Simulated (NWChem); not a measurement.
|  | SMILES | formula | geometry optimised at |
|---|---|---|---|
| A | C(I)I | CH2I2 | PBE0/def2-SVP |
| B | C=CC1CC1 | C5H8 | PBE0/def2-SVP |
| C | B | BH3 | PBE0/def2-SVP |
| D | C1OCOCO1 | C3H6O3 | PBE0/def2-SVP |

Task: Rank by dipole moment, lowest first, as NWChem gives it at B3LYP/def2-SVPD; def2 core potentials past Kr. Flexible species stand in one conformer each, which need not be the lowest.

Result: C (0.00 D), B (0.60 D), A (1.10 D), D (1.98 D)
